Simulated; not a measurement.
# C12H20O4Sn: the cost of one run

Method: DFT PBE+D3(BJ), Gaussian basis def2-SVP, and further levels as typed in the inputs.

## 1. The system as given

Bond lengths (14 of 38 bonds, heavy atoms first): Sn1–O2 2.180 Å, Sn1–O3 2.180 Å, O2–C4 1.288 Å, O3–C5 1.288 Å, C4–C6 1.404 Å, C5–C6 1.404 Å, C4–C8 1.506 Å, C5–C9 1.506 Å, Sn1–O16 2.180 Å, Sn1–O17 2.180 Å, O16–C18 1.288 Å, O17–C19 1.288 Å, C18–C20 1.404 Å, C19–C20 1.404 Å. Angles (14 of 73 angles, heavy atoms first): Sn1–O2–C4 126.4°, O2–Sn1–O3 86.0°, O2–Sn1–O16 180.0°, O2–Sn1–O17 94.0°, O2–Sn1–C30 90.0°, O2–Sn1–C31 90.0°, O3–Sn1–O16 94.0°, O3–Sn1–O17 180.0°, O3–Sn1–C30 90.0°, O3–Sn1–C31 90.0°, O16–Sn1–O17 86.0°, O16–Sn1–C30 90.0°, O16–Sn1–C31 90.0°, O17–Sn1–C30 90.0°.

Structure file:

```xyz
37

Sn    0.0000    0.0000    0.0000
O     1.5943    1.4868    0.0000
O     1.5943   -1.4868    0.0000
C     2.8600    1.2500    0.0000
C     2.8600   -1.2500    0.0000
C     3.5000    0.0000    0.0000
H     4.5800    0.0000    0.0000
C     3.7000    2.5000    0.0000
C     3.7000   -2.5000    0.0000
H     3.9024    2.8013   -1.0279
H     3.1636    3.2978    0.5139
H     4.6413    2.3048    0.5139
H     3.9024   -2.8013   -1.0279
H     4.6413   -2.3048    0.5139
H     3.1636   -3.2978    0.5139
O    -1.5943   -1.4868    0.0000
O    -1.5943    1.4868    0.0000
C    -2.8600   -1.2500    0.0000
C    -2.8600    1.2500    0.0000
C    -3.5000    0.0000    0.0000
H    -4.5800    0.0000    0.0000
C    -3.7000   -2.5000    0.0000
C    -3.7000    2.5000    0.0000
H    -3.9024   -2.8013   -1.0279
H    -3.1636   -3.2978    0.5139
H    -4.6413   -2.3048    0.5139
H    -3.9024    2.8013   -1.0279
H    -4.6413    2.3048    0.5139
H    -3.1636    3.2978    0.5139
C     0.0000    0.0000    2.1200
C     0.0000    0.0000   -2.1200
H    -1.0279    0.0000    2.4830
H     0.5139   -0.8902    2.4830
H     0.5139    0.8902    2.4830
H    -1.0279    0.0000   -2.4830
H     0.5139    0.8902   -2.4830
H     0.5139   -0.8902   -2.4830
```

## 2. Relaxing the atoms: C12H20O4Sn

Input file input.yaml:

```yaml
relax:
  f_tol: 0.003
  max_steps: 200
crystal:
  periodic: [false, false, false]
  atoms:
    - { symbol: Sn, position_ang: [0.0, 0.0, 0.0] }
    - { symbol: O, position_ang: [1.59435, 1.48676, 0.0] }
    - { symbol: O, position_ang: [1.59435, -1.48676, 0.0] }
    - { symbol: C, position_ang: [2.86, 1.25, 0.0] }
    - { symbol: C, position_ang: [2.86, -1.25, 0.0] }
    - { symbol: C, position_ang: [3.5, 0.0, 0.0] }
    - { symbol: H, position_ang: [4.58, 0.0, 0.0] }
    - { symbol: C, position_ang: [3.7, 2.5, 0.0] }
    - { symbol: C, position_ang: [3.7, -2.5, 0.0] }
    - { symbol: H, position_ang: [3.90245, 2.80127, -1.02787] }
    - { symbol: H, position_ang: [3.16362, 3.29776, 0.51394] }
    - { symbol: H, position_ang: [4.64129, 2.30477, 0.51394] }
    - { symbol: H, position_ang: [3.90245, -2.80127, -1.02787] }
    - { symbol: H, position_ang: [4.64129, -2.30477, 0.51394] }
    - { symbol: H, position_ang: [3.16362, -3.29776, 0.51394] }
    - { symbol: O, position_ang: [-1.59435, -1.48676, 0.0] }
    - { symbol: O, position_ang: [-1.59435, 1.48676, 0.0] }
    - { symbol: C, position_ang: [-2.86, -1.25, 0.0] }
    - { symbol: C, position_ang: [-2.86, 1.25, 0.0] }
    - { symbol: C, position_ang: [-3.5, 0.0, 0.0] }
    - { symbol: H, position_ang: [-4.58, 0.0, 0.0] }
    - { symbol: C, position_ang: [-3.7, -2.5, 0.0] }
    - { symbol: C, position_ang: [-3.7, 2.5, 0.0] }
    - { symbol: H, position_ang: [-3.90245, -2.80127, -1.02787] }
    - { symbol: H, position_ang: [-3.16362, -3.29776, 0.51394] }
    - { symbol: H, position_ang: [-4.64129, -2.30477, 0.51394] }
    - { symbol: H, position_ang: [-3.90245, 2.80127, -1.02787] }
    - { symbol: H, position_ang: [-4.64129, 2.30477, 0.51394] }
    - { symbol: H, position_ang: [-3.16362, 3.29776, 0.51394] }
    - { symbol: C, position_ang: [0.0, 0.0, 2.12] }
    - { symbol: C, position_ang: [0.0, 0.0, -2.12] }
    - { symbol: H, position_ang: [-1.02787, 0.0, 2.48297] }
    - { symbol: H, position_ang: [0.51394, -0.89016, 2.48297] }
    - { symbol: H, position_ang: [0.51394, 0.89016, 2.48297] }
    - { symbol: H, position_ang: [-1.02787, 0.0, -2.48297] }
    - { symbol: H, position_ang: [0.51394, 0.89016, -2.48297] }
    - { symbol: H, position_ang: [0.51394, -0.89016, -2.48297] }
basis:
  gaussian: { orbitals: def2-SVP }
hamiltonian:
  xc: pbe
  dispersion: d3bj
```

Started as:

```sh
$ dft run input.yaml --threads 8 --pin off --max-ram 20480MiB --backend cpu --events-out ev --progress --plain --runs-dir out
```

What time and memory should one allow on 8 threads of Intel Xeon 6975P-C (Granite Rapids), shared host?

About 6.6 min, with a peak of 1 GiB.
